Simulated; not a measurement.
# OH on a two-dimensional sheet of AlN of the honeycomb type: a line through an energy map, part 2 of 4

Aim: follow the energy of OH on a two-dimensional sheet of AlN of the honeycomb type (8 atoms of substrate and one adsorbate in a 2 × 2 cell) along one coordinate, tilt of the O9-H10 axis from the surface normal, with the other held at height of O9 above the plane of Al1 = 2.39 Å.

DFT PBE+D3(BJ), scalar-relativistic, plane waves, PAW.

## (5) The run at (45°, 2.39 Å)

Edit input.yaml of step 4 so:

```diff
@@ -15,3 +15,3 @@
     - { symbol: O, position: [0.75, 0.75, 0.355], spin: 1.0 }
-    - { symbol: H, position: [0.8301003485, 0.75, 0.4031125224] }
+    - { symbol: H, position: [0.8632789993, 0.75, 0.3942837101] }
 basis:
@@ -30,2 +30,6 @@
   populations: true
+  write_density: true
+  write_potential: true
+  elf: true
+  volumetric_format: npy
 magnetization:
```

Started as:

```console
> dft run input.yaml --threads 1 --pin off --max-ram 3072MiB --backend cpu --events-out ev --progress --plain --runs-dir out
```

Log:

```text
Warning: RAYON_NUM_THREADS=1 ignored (pool sized by the plan → 1); use --threads N
Engine: dft, aarch64-unknown-linux-gnu
Pseudopotentials: kind: paw
Pseudopotential: Al, paw, valence charge 3, recommended cutoff 420 eV (normal), <dir>
Pseudopotential: N, paw, valence charge 5, recommended cutoff 420 eV (normal), <dir>
Pseudopotential: O, paw, valence charge 6, recommended cutoff 420 eV (normal), <dir>
Pseudopotential: H, paw, valence charge 1, recommended cutoff 420 eV (normal), <dir>
Functional definition: PBE
  parameter kappa = 0.804
  parameter beta = 0.06672455060314922
  exchange = pbe_x(kappa = kappa, mu = beta*pi^2/3)
  correlation = pbe_c(beta = beta)
Crystal: 10 atoms, lattice volume = 607.399 Å³
Basis set: ecut = 420 eV, 11905 PW (Γ), exchange–correlation on 90×90×250 points (8 copies of the dense FFT grid, shifted against one another)
Bands: 30, of which v1, the nominal top of the filled ones, is band 20 counted from 1 (19 counted from 0)
Symmetry: 1 space group operations
k-points: 20 of 36 (time reversal used)
Non-local potential: Al, projectors of the file, l = 0: 2, l = 1: 2, l = 2: 1
Non-local potential: N, projectors of the file, l = 0: 2, l = 1: 2, l = 2: 1
Non-local potential: O, projectors of the file, l = 0: 2, l = 1: 2, l = 2: 1
Non-local potential: H, projectors of the file, l = 0: 2, l = 1: 1
PAW form: soft (Blöchl's): semilocal exchange-correlation on the pseudo side does not see the compensation charge
PAW one-centre angular grid: Al, 110 points (default); XC on 64 Gauss nodes
PAW one-centre angular grid: N, 110 points (default); XC on 64 Gauss nodes
PAW one-centre angular grid: O, 110 points (default); XC on 64 Gauss nodes
PAW one-centre angular grid: H, 110 points (default); XC on 64 Gauss nodes
Initial density: superposition of atomic densities (neutral atoms: chi_scale 0, normalization atom)
Starting moments: Σ|m| = 1 μB on 1 of 10 sites
Initial wavefunctions: pseudopotential atomic-orbital guess
Functional: x = pbe(κ = 0.804, μ = 0.2195149727645171), c = pbe(β = 0.06672455060314922)
SCF iter   1: F=—  HF=-4290.004639 eV  |F-HF|=—  |Δ(HF+E_count)|=         —  Δρ=4.22e-2 (↑4.01e-2 ↓4.22e-2)  dr2=5.25e1  dr2_m=4.27e-1  M=1.000 μB ∫|m|=1.066 μB  β_m=1.00  ethr=3.10e-3  p=0.000 e·Å  D=4.63e-7 V/Å  ΔV_dip=-0.00 eV  dr2_dipole=1.14e-2  V_vac-E_F(+/−)=9.93/9.93 eV  ⟨swp⟩=8.4  Hψ=6887  notcnv=0  defer=15
efield: sawtooth ramp at fractional position 0.7883 (placed from the atoms, in the widest stretch of the axis that holds none; the zero of the levels goes with the place), width 0.0400; the density the first Hamiltonian is built on has a dipole p = 0.000 e·Å; the dipole correction subtracts the counter field D = 4.63e-7 V/Å, which shifts the + side's vacuum level by -0.00 eV against the − side's; the planar-averaged density in the ramp window peaks in size at 2.7e-6 e/Å³
preconditioner: auto → Resta (q_TF=auto, 1.726 Å⁻¹)  ε∞=1.5  [insulator: Δε(μ)=0.234 eV  Ē_g=13.090 eV  σ=0.050 eV  W_gap=1.00  n_scr=50 (ndim 8)  ℏωp=9.1 eV  f_vac=0.657  D(μ)=0.06/eV (n_scr^D=0)  ε∞_Penn≈1.5  vacuum switching on, ρ_ref=1.2e-2 e/Å³]
spin=Collinear: Resta preconditioning applied to the charge; magnetization (m = ρ↑ − ρ↓) channel mixes plain (no charge-response kernel on spin).
SCF iter   2: F=—  HF=-4276.100063 eV  |F-HF|=—  |Δ(HF+E_count)|=    1.39e1  Δρ=1.75e-2 (↑1.28e-2 ↓1.75e-2)  dr2=5.68e0  dr2_m=2.73e-1  M=1.000 μB ∫|m|=1.097 μB  β_m=0.30  ethr=3.10e-3  p=0.067 e·Å  D=2.01e-2 V/Å  ΔV_dip=-0.36 eV  dr2_dipole=1.02e-1  V_vac-E_F(+/−)=7.16/7.52 eV  ⟨swp⟩=3.8  Hψ=3523  notcnv=0  defer=109  κ⁻¹=1.0e0(r=1)
SCF iter   3: F=—  HF=-4275.138478 eV  |F-HF|=—  |Δ(HF+E_count)|=   9.62e-1  Δρ=1.03e-2 (↑9.98e-3 ↓1.03e-2)  dr2=2.17e0  dr2_m=4.07e-3  M=1.000 μB ∫|m|=1.088 μB  β_m=1.00  ethr=3.10e-3  p=-0.148 e·Å  D=-4.40e-2 V/Å  ΔV_dip=0.79 eV  dr2_dipole=5.58e-2  V_vac-E_F(+/−)=6.22/5.43 eV  ⟨swp⟩=3.7  Hψ=2897  notcnv=0  defer=119  κ⁻¹=1.8e-1(r=2)
SCF iter   4: F=—  HF=-4274.836778 eV  |F-HF|=—  |Δ(HF+E_count)|=   3.02e-1  Δρ=7.21e-3 (↑7.12e-3 ↓7.21e-3)  dr2=6.02e-1  dr2_m=4.14e-2  M=1.000 μB ∫|m|=1.089 μB  β_m=0.30  ethr=3.10e-3  p=-0.063 e·Å  D=-1.86e-2 V/Å  ΔV_dip=0.34 eV  dr2_dipole=1.14e-4  V_vac-E_F(+/−)=5.95/5.61 eV  ⟨swp⟩=3.5  Hψ=2005  notcnv=0  defer=110  κ⁻¹=4.8e-3(r=3)
SCF iter   5: F=—  HF=-4274.742340 eV  |F-HF|=—  |Δ(HF+E_count)|=   9.44e-2  Δρ=5.11e-3 (↑1.66e-3 ↓5.11e-3)  dr2=1.40e-1  dr2_m=5.88e-2  M=1.000 μB ∫|m|=1.090 μB  β_m=0.30  ethr=1.54e-3  p=-0.063 e·Å  D=-1.88e-2 V/Å  ΔV_dip=0.34 eV  dr2_dipole=1.11e-2  V_vac-E_F(+/−)=5.45/5.11 eV  ⟨swp⟩=5.0  Hψ=2694  notcnv=0  defer=120  κ⁻¹=3.3e-4(r=4)
SCF iter   6: F=—  HF=-4274.748470 eV  |F-HF|=—  |Δ(HF+E_count)|=   6.13e-3  Δρ=1.84e-3 (↑1.41e-3 ↓1.84e-3)  dr2=5.68e-3  dr2_m=1.34e-2  M=1.000 μB ∫|m|=1.087 μB  β_m=1.00  ethr=3.59e-4  p=-0.103 e·Å  D=-3.05e-2 V/Å  ΔV_dip=0.55 eV  dr2_dipole=2.26e-4  V_vac-E_F(+/−)=5.48/4.93 eV  ⟨swp⟩=3.6  Hψ=1757  notcnv=0  defer=117  κ⁻¹=3.0e-5(r=5)
SCF iter   7: F=—  HF=-4274.762227 eV  |F-HF|=—  |Δ(HF+E_count)|=   1.38e-2  Δρ=6.29e-4 (↑3.77e-4 ↓6.29e-4)  dr2=2.48e-3  dr2_m=8.53e-4  M=1.000 μB ∫|m|=1.091 μB  β_m=0.30  ethr=1.46e-5  p=-0.123 e·Å  D=-3.67e-2 V/Å  ΔV_dip=0.66 eV  dr2_dipole=2.53e-5  V_vac-E_F(+/−)=5.54/4.88 eV  ⟨swp⟩=3.0  Hψ=2433  notcnv=0  defer=118  κ⁻¹=9.3e-6(r=6)
SCF iter   8: F=—  HF=-4274.763193 eV  |F-HF|=—  |Δ(HF+E_count)|=   9.66e-4  Δρ=4.37e-4 (↑2.16e-4 ↓4.37e-4)  dr2=7.82e-4  dr2_m=4.72e-4  M=1.000 μB ∫|m|=1.091 μB  β_m=1.20  ethr=6.37e-6  p=-0.123 e·Å  D=-3.68e-2 V/Å  ΔV_dip=0.66 eV  dr2_dipole=2.73e-5  V_vac-E_F(+/−)=5.57/4.91 eV  ⟨swp⟩=2.5  Hψ=1795  notcnv=0  defer=118
Mixer restart at iter 8: flushing history
spin-set hold released at iteration 8 (site moments contracting): the magnetisation degrees of freedom join the quasi-Newton model from the next iteration; the mixer history was flushed
SCF iter   9: F=—  HF=-4274.763802 eV  |F-HF|=—  |Δ(HF+E_count)|=   6.09e-4  Δρ=1.80e-4 (↑1.35e-4 ↓1.80e-4)  dr2=2.69e-4  dr2_m=1.71e-5  M=1.000 μB ∫|m|=1.092 μB  β_m=1.20  ethr=2.01e-6  p=-0.126 e·Å  D=-3.77e-2 V/Å  ΔV_dip=0.68 eV  dr2_dipole=2.15e-6  V_vac-E_F(+/−)=5.57/4.89 eV  ⟨swp⟩=2.0  Hψ=1809  notcnv=0  defer=118  κ⁻¹=1.0e0(r=1)
density mixer auto → broyden: gapped, with many states about μ (density of states about μ 0.54 of a free-electron gas's, 50 screened modes)
SCF iter  10: F=—  HF=-4274.764258 eV  |F-HF|=—  |Δ(HF+E_count)|=   4.56e-4  Δρ=1.30e-4 (↑1.05e-4 ↓1.30e-4)  dr2=1.45e-4  dr2_m=4.22e-6  M=1.000 μB ∫|m|=1.092 μB  β_m=1.20  ethr=6.89e-7  p=-0.127 e·Å  D=-3.80e-2 V/Å  ΔV_dip=0.68 eV  dr2_dipole=9.55e-7  V_vac-E_F(+/−)=5.57/4.89 eV  ⟨swp⟩=2.1  Hψ=1701  notcnv=0  defer=118  κ⁻¹=6.0e-2(r=2)
SCF iter  11: F=—  HF=-4274.764578 eV  |F-HF|=—  |Δ(HF+E_count)|=   3.21e-4  Δρ=1.31e-4 (↑5.54e-5 ↓1.31e-4)  dr2=1.49e-4  dr2_m=2.09e-5  M=1.000 μB ∫|m|=1.091 μB  β_m=1.20  ethr=3.72e-7  p=-0.126 e·Å  D=-3.76e-2 V/Å  ΔV_dip=0.68 eV  dr2_dipole=7.93e-6  V_vac-E_F(+/−)=5.57/4.89 eV  ⟨swp⟩=2.0  Hψ=1752  notcnv=0  defer=118  κ⁻¹=4.8e-2(r=3)
SCF iter  12: F=—  HF=-4274.764718 eV  |F-HF|=—  |Δ(HF+E_count)|=   1.40e-4  Δρ=3.08e-5 (↑3.08e-5 ↓1.98e-5)  dr2=7.05e-6  dr2_m=1.38e-6  M=1.000 μB ∫|m|=1.091 μB  β_m=1.20  ethr=3.72e-7  p=-0.127 e·Å  D=-3.80e-2 V/Å  ΔV_dip=0.68 eV  dr2_dipole=2.39e-7  V_vac-E_F(+/−)=5.57/4.89 eV  ⟨swp⟩=2.4  Hψ=1812  notcnv=0  defer=118  κ⁻¹=6.6e-3(r=4)
SCF iter  13: F=—  HF=-4274.764629 eV  |F-HF|=—  |Δ(HF+E_count)|=   8.91e-5  Δρ=1.54e-5 (↑6.41e-6 ↓1.54e-5)  dr2=1.37e-6  dr2_m=1.97e-7  M=1.000 μB ∫|m|=1.090 μB  β_m=1.20  ethr=1.81e-8  p=-0.128 e·Å  D=-3.81e-2 V/Å  ΔV_dip=0.69 eV  dr2_dipole=4.01e-8  V_vac-E_F(+/−)=5.57/4.89 eV  ⟨swp⟩=2.0  Hψ=1957  notcnv=0  defer=118  κ⁻¹=8.8e-4(r=5)
SCF iter  14: F=—  HF=-4274.764630 eV  |F-HF|=—  |Δ(HF+E_count)|=   7.13e-7  Δρ=7.23e-6 (↑5.91e-6 ↓7.23e-6)  dr2=4.46e-7  dr2_m=9.14e-9  M=1.000 μB ∫|m|=1.090 μB  β_m=1.20  ethr=3.50e-9  p=-0.128 e·Å  D=-3.80e-2 V/Å  ΔV_dip=0.68 eV  dr2_dipole=3.29e-10  V_vac-E_F(+/−)=5.57/4.89 eV  ⟨swp⟩=1.6  Hψ=1452  notcnv=0  defer=118  κ⁻¹=1.0e-4(r=6)
SCF iter  15: F=—  HF=-4274.764633 eV  |F-HF|=—  |Δ(HF+E_count)|=   2.61e-6  Δρ=2.18e-6 (↑2.18e-6 ↓2.02e-6)  dr2=4.59e-8  dr2_m=9.22e-9  M=1.000 μB ∫|m|=1.090 μB  β_m=1.20  ethr=2.56e-10  p=-0.128 e·Å  D=-3.80e-2 V/Å  ΔV_dip=0.68 eV  dr2_dipole=2.73e-10  V_vac-E_F(+/−)=5.57/4.89 eV  ⟨swp⟩=22.3  Hψ=11890  notcnv=0  κ⁻¹=3.5e-5(r=7)
SCF iter  16: F=-4274.764633 eV  HF=-4274.764633 eV  |F-HF|=1.91e-8  |Δ(HF+E_count)|=   3.08e-7  Δρ=1.33e-6 (↑7.60e-7 ↓1.33e-6)  dr2=1.07e-8  dr2_m=1.55e-9  M=1.000 μB ∫|m|=1.090 μB  ethr=1.18e-10  p=-0.128 e·Å  D=-3.81e-2 V/Å  ΔV_dip=0.69 eV  dr2_dipole=1.85e-12  V_vac-E_F(+/−)=5.57/4.89 eV  ⟨swp⟩=12.2  Hψ=8112  notcnv=0
SCF 1 converged in 16 iterations: F = -4274.764633 eV  dr2 = 1.07e-8
WARN: The output density's exchange-correlation potential varies sharply where the density is thin. Do not read a vacuum level from v_tot or v_xc, or from such a field of the output density. On a cell that repeats whose density bears no net charge and no dipole along the vacuum's axis use v_es (v_loc + v_h of the components); under efield.dipole_correction with no amplitude use v_es + v_field, which holds any external_charges[].barrier, or the levels of the report's work_function block, which leave it out; under a non-zero efield.amplitude the vacuum is tilted and has no level; on a cell that repeats and bears such a dipole with no correction it is tilted too, and efield.dipole_correction with no amplitude gives each side of its ramp a level where efield: is served; in a cell that repeats whose density bears a net charge (total_charge, or a fill off its count) it is curved and has none; of a slab under crystal.periodic whose density bears no net charge use v_es, which has a level on each side, short of where the two are joined; of another it falls or rises all the way out and has none; of a slab beside external_charges read slab_vacuum_level instead, which it has where they leave it neutral. The grid or the basis barely resolves most such structure, and the values can differ between equally converged runs; as a rule a tighter scf.convergence.dr2_threshold does not remove it. Where the density itself ripples (under the LDA too) a higher basis.ecutwfc lessens it. The files hold the spikes' plane waves up to the density's cutoff. Files: v_tot_of_output_density and the like, and their columns of v_z.tsv (output.write_potential); v_xc_of_output_density and the like, and their columns of v_comp_z.tsv (output.write_potential_components). Measured: with its Gaussian average of σ = 0.25 Å subtracted twice, the exchange-correlation potential is over 0.1 eV at 461 of the grid points where the equally averaged density (valence and model cores) is under 1e-3 e/Å³, and 0.464 eV at the most among them, at an averaged density of 1.4e-7 e/Å³. The input density's (outcome.potential() and, of a run that writes arrays, v_tot and v_xc) is over 0.1 eV, so measured, at 343 points of its own thin density, 0.339 eV at the most. See output.write_potential in the manual, Limitations
this state was not tested for a lower state beside it, because the mixer in use, unlike msr1, does not test its closes by its own steps (another_mixer; see scf.mixing.algorithm and scf.lower_state_search)
SCF converged after 16 iterations
Magnetization: 1.0000 μB (20.0000 up, 19.0000 down)
Absolute magnetization: 1.0908 μB (∫|ρ↑−ρ↓|, with the PAW one-centre terms)
Spin contamination: 0.0043 ħ² per cell (⟨S²⟩ above its minimum at these occupations)
Per-site moments (μB) at R_I (Å): [(0.00012714994621452295, 0.7433082074342695), (2.1183488592973474e-5, 0.7433082074342697), (5.517793236516936e-5, 0.7433082074342697), (-0.0005982114242743268, 0.74330820743427), (0.006318739511597084, 0.7433082074342695), (0.011707838329550075, 0.7433082074342697), (0.011695537337951744, 0.7433082074342697), (0.21681782567871108, 0.74330820743427), (0.23554626201421122, 0.4125000002651543), (-0.002925117824323045, 0.4125000002651543)]
Free energy (F): -4274.764633 eV
Harris-Foulkes:  -4274.764633 eV  (|F-HF|=1.91e-8)
Internal energy: -4274.764633 eV  (E = F + TS)
E sigma→0 (E₀):  -4274.764633 eV
Fermi energy:    -3.402145 eV
Dipole field:    D = -0.038055 V/Å  (p = -0.127740 e·Å, saw-weighted, corrected)
Work function:   Φ+ = 5.5743 eV   Φ− = 4.8892 eV
Levels:          The Fermi level and band energies are counted from a zero that moves with the ramp; work functions are not
--- Per-component energies (eV) ---
  E_band       = -345.896184
  E_kinetic    = 790.226639
  E_local      = -9702.853630  (includes V_loc(G=0)·N_el)
  E_nonlocal   = 234.163276
  E_hartree    = 4495.987064
  E_xc         = -467.737434
  E_vxc        = -518.129508  (∫ρ·V_xc dr)
  E_paw        = -2554.188254  (= ΣΔE_a)
  E_vpaw       = -139.648466  (= ΣTr[D̂ρ^β])
  E_aug_tail   = 0.003246  (compensation charges beyond the density's cutoff)
  E_efield     = 0.002431  (sawtooth field / dipole correction)
  E_vefield    = -1.629854  (∫n·V_field dr)
  E_ewald      = 2930.481122
  E_disp       = -0.849093  (pairwise vdW)
  E_smearing   = -0.000000  (= −TS)
  E_closure    = 0.000000  (closes the sum)
  Σ components = -4274.764633   (vs F -4274.764633, Δ=0.00e0)
--- Forces (eV/Å), atoms counted from 1 ---
  atom   1  Al    -0.04664623    -0.01142917     0.19995576
  atom   2  Al     0.58064541     0.35028095     0.22088106
  atom   3  Al     0.01920739    -0.68421551     0.33133636
  atom   4  Al    -0.35221815     0.31754449     1.40695602
  atom   5  N      0.00812435    -0.01790830    -0.20034315
  atom   6  N     -0.15695418    -0.01848481    -0.30769970
  atom   7  N     -0.08213269     0.20723531    -0.38519927
  atom   8  N      0.23995449    -0.10329194    -0.47077775
  atom   9  O      0.32481035    -0.07335809     0.11484817
  atom  10  H     -0.53469601     0.03359936    -0.90994720
  max |Σ_I F_I| component: 9.47e-5 eV/Å
--- Band table (eV; the first three rows and the last of 40) ---
[... 4 lines left out ...]
--- Löwdin populations: 10 sites ---
  site symbol       q [e]    m [muB]
     0     Al      1.8179     0.0007
     1     Al      1.8165    -0.0063
     2     Al      1.8115    -0.0052
     3     Al      1.8016    -0.0088
     4      N      6.0810     0.0114
     5      N      6.0780     0.0196
     6      N      6.0774     0.0198
     7      N      5.9686     0.3288
     8      O      6.5680     0.6545
     9      H      0.5945    -0.0139
  spilling = 0.009870 (of n_electrons = 39.000000)
```

Run time: 2.1 min. Hardware: 1 thread of Arm Neoverse V2, shared host; peak memory 0.99 GiB.

This gives gap on the mesh 0.74 eV; ionisation potential 5.95 eV (top face), 5.26 eV (bottom face); electron affinity 5.20 eV (top face), 4.52 eV (bottom face); dipole along +c -0.128 e·Å per cell.

Plane-averaged electrostatic potential energy of an electron across the slab, counted from the valence-band top:

z (Å), V (eV) and a bar:
```
     0.00       5.26 #############################
     0.29       5.26 #############################
     0.58       5.26 #############################
     0.86       5.25 #############################
     1.15       5.24 #############################
     1.44       5.22 #############################
     1.73       5.17 ############################
     2.02       5.07 ############################
     2.30       4.84 ############################
     2.59       4.32 ###########################
     2.88       3.19 ########################
     3.17       0.53 ###################
     3.46      -4.17 #########
     3.74      -7.94 ##
     4.03      -8.73 
     4.32      -7.32 ###
     4.61      -2.95 ############
     4.90       1.53 #####################
     5.18       3.93 ##########################
     5.47       5.05 ############################
     5.76       5.35 #############################
     6.05       4.74 ############################
     6.34       4.33 ###########################
     6.62       4.47 ###########################
     6.91       4.84 ############################
     7.20       5.28 #############################
     7.49       5.68 #############################
     7.78       5.85 ##############################
     8.06       5.91 ##############################
     8.35       5.93 ##############################
     8.64       5.94 ##############################
     8.93       5.94 ##############################
     9.22       5.94 ##############################
     9.50       5.94 ##############################
     9.79       5.94 ##############################
    10.08       5.94 ##############################
    10.37       5.94 ##############################
    10.66       5.94 ##############################
    10.94       5.94 ##############################
    11.23       5.94 ##############################
    11.52       5.94 ##############################
    11.81       5.94 ##############################
    12.10       5.94 ##############################
    12.38       5.94 ##############################
    12.67       5.94 ##############################
    12.96       5.94 ##############################
```

Site by site:

```
atom  moment in the atom's sphere (μB)  Löwdin electrons
 Al1                              0.00              1.82
 Al2                              0.00              1.82
 Al3                              0.00              1.81
 Al4                              0.00              1.80
  N5                              0.01              6.08
  N6                              0.01              6.08
  N7                              0.01              6.08
  N8                              0.22              5.97
  O9                              0.24              6.57
 H10                              0.00              0.59
```

The Löwdin counts miss 0.38 of the 39 electrons, which the atomic orbitals do not span, so they are no charges.

Density in a lattice plane of the grid's cell (edges 6.24 and 6.24 Å, at 0.222 of the third edge), which holds Al and N.

Values in e/Å³, 12 rows by 12 columns:
```
0.14 0.16 0.16 0.16 0.17 0.15 0.15 0.17 0.16 0.16 0.17 0.15
0.46 0.16 0.06 0.16 0.47 0.58 0.46 0.16 0.05 0.16 0.47 0.59
0.80 0.16 0.16 0.80 2.25 2.25 0.80 0.16 0.16 0.80 2.31 2.30
0.46 0.17 0.47 2.25 3.42 2.28 0.46 0.17 0.47 2.31 3.47 2.32
0.14 0.15 0.58 2.25 2.27 0.61 0.15 0.15 0.59 2.30 2.32 0.61
0.07 0.15 0.46 0.80 0.46 0.15 0.07 0.14 0.46 0.80 0.46 0.14
0.15 0.17 0.16 0.16 0.17 0.15 0.15 0.16 0.16 0.16 0.17 0.15
0.46 0.16 0.06 0.16 0.47 0.58 0.46 0.16 0.06 0.16 0.47 0.58
0.80 0.16 0.16 0.80 2.25 2.25 0.80 0.16 0.16 0.80 2.25 2.25
0.46 0.17 0.47 2.25 3.42 2.27 0.46 0.17 0.47 2.25 3.42 2.27
0.15 0.15 0.58 2.25 2.27 0.60 0.15 0.15 0.58 2.25 2.28 0.61
0.07 0.15 0.46 0.80 0.46 0.15 0.07 0.15 0.46 0.80 0.46 0.15
```
Columns run along the first of these edges and rows up along the second, over one cell in 12 and 12 even steps from the bottom left corner. Atoms in the plane (fractional): Al at (0.17, 0.33), Al at (0.17, 0.83), Al at (0.67, 0.33), Al at (0.67, 0.83), N at (0.33, 0.17), N at (0.33, 0.67), N at (0.83, 0.17), N at (0.83, 0.67).

ELF in the same plane.

Values, 12 rows by 12 columns:
```
0.21 0.12 0.13 0.13 0.14 0.22 0.22 0.12 0.13 0.14 0.14 0.22
0.76 0.13 0.35 0.15 0.72 0.73 0.74 0.14 0.33 0.16 0.74 0.75
0.88 0.14 0.15 0.87 0.78 0.78 0.87 0.14 0.16 0.89 0.81 0.80
0.76 0.15 0.73 0.78 0.07 0.76 0.76 0.15 0.74 0.81 0.08 0.78
0.21 0.23 0.73 0.78 0.76 0.72 0.23 0.22 0.75 0.80 0.78 0.74
0.05 0.22 0.73 0.87 0.75 0.22 0.05 0.21 0.75 0.88 0.76 0.21
0.22 0.12 0.13 0.13 0.14 0.23 0.23 0.12 0.13 0.14 0.15 0.23
0.74 0.13 0.34 0.15 0.72 0.73 0.74 0.14 0.32 0.16 0.73 0.73
0.87 0.13 0.16 0.88 0.78 0.78 0.87 0.13 0.15 0.87 0.78 0.78
0.75 0.14 0.72 0.78 0.07 0.76 0.75 0.14 0.72 0.78 0.07 0.76
0.22 0.23 0.73 0.78 0.76 0.72 0.22 0.23 0.73 0.78 0.76 0.73
0.05 0.23 0.74 0.87 0.74 0.22 0.05 0.22 0.74 0.87 0.76 0.23
```
Columns run along the first of these edges and rows up along the second, over one cell in 12 and 12 even steps from the bottom left corner. Atoms in the plane (fractional): Al at (0.17, 0.33), Al at (0.17, 0.83), Al at (0.67, 0.33), Al at (0.67, 0.83), N at (0.33, 0.17), N at (0.33, 0.67), N at (0.83, 0.17), N at (0.83, 0.67).

Both are smooth fields of the valence electrons: close to the nuclei they are not physical.

Spin density (up less down) in a lattice plane of the grid's cell (edges 6.24 and 6.24 Å, at 0.222 of the third edge), which holds Al and N.

Ten even steps from '0' (0.00 e/Å³) to '9' (0.11 e/Å³):
```
000000000000000000000000
000000000000000000000000
000000000000000000000000
000000000000000000000000
000000000000000000013210
000000000000000000137210
000000000000000000359010
000000000000000000211000
000000000000000000000000
000000000000000000000000
000000000000000000000000
000000000000000000000000
000000000000000000000000
000000000000000000000000
000000000000000000000000
000000000000000000000000
000000000000000000000000
000000000000000000000000
000000000000000000000000
000000000000000000000000
```
Columns run along the first of these edges and rows up along the second, over one cell in 24 and 20 even steps from the bottom left corner. Atoms in the plane (fractional): Al at (0.17, 0.33), Al at (0.17, 0.83), Al at (0.67, 0.33), Al at (0.67, 0.83), N at (0.33, 0.17), N at (0.33, 0.67), N at (0.83, 0.17), N at (0.83, 0.67).

The highest ELF values outside the cores: 0.99 at H; 0.91 beside O, off the lines to its neighbours, 0.6 Å from O; 0.90 on the N–Al line, 0.8 Å from N.

(Continued in part 3 of 4.)
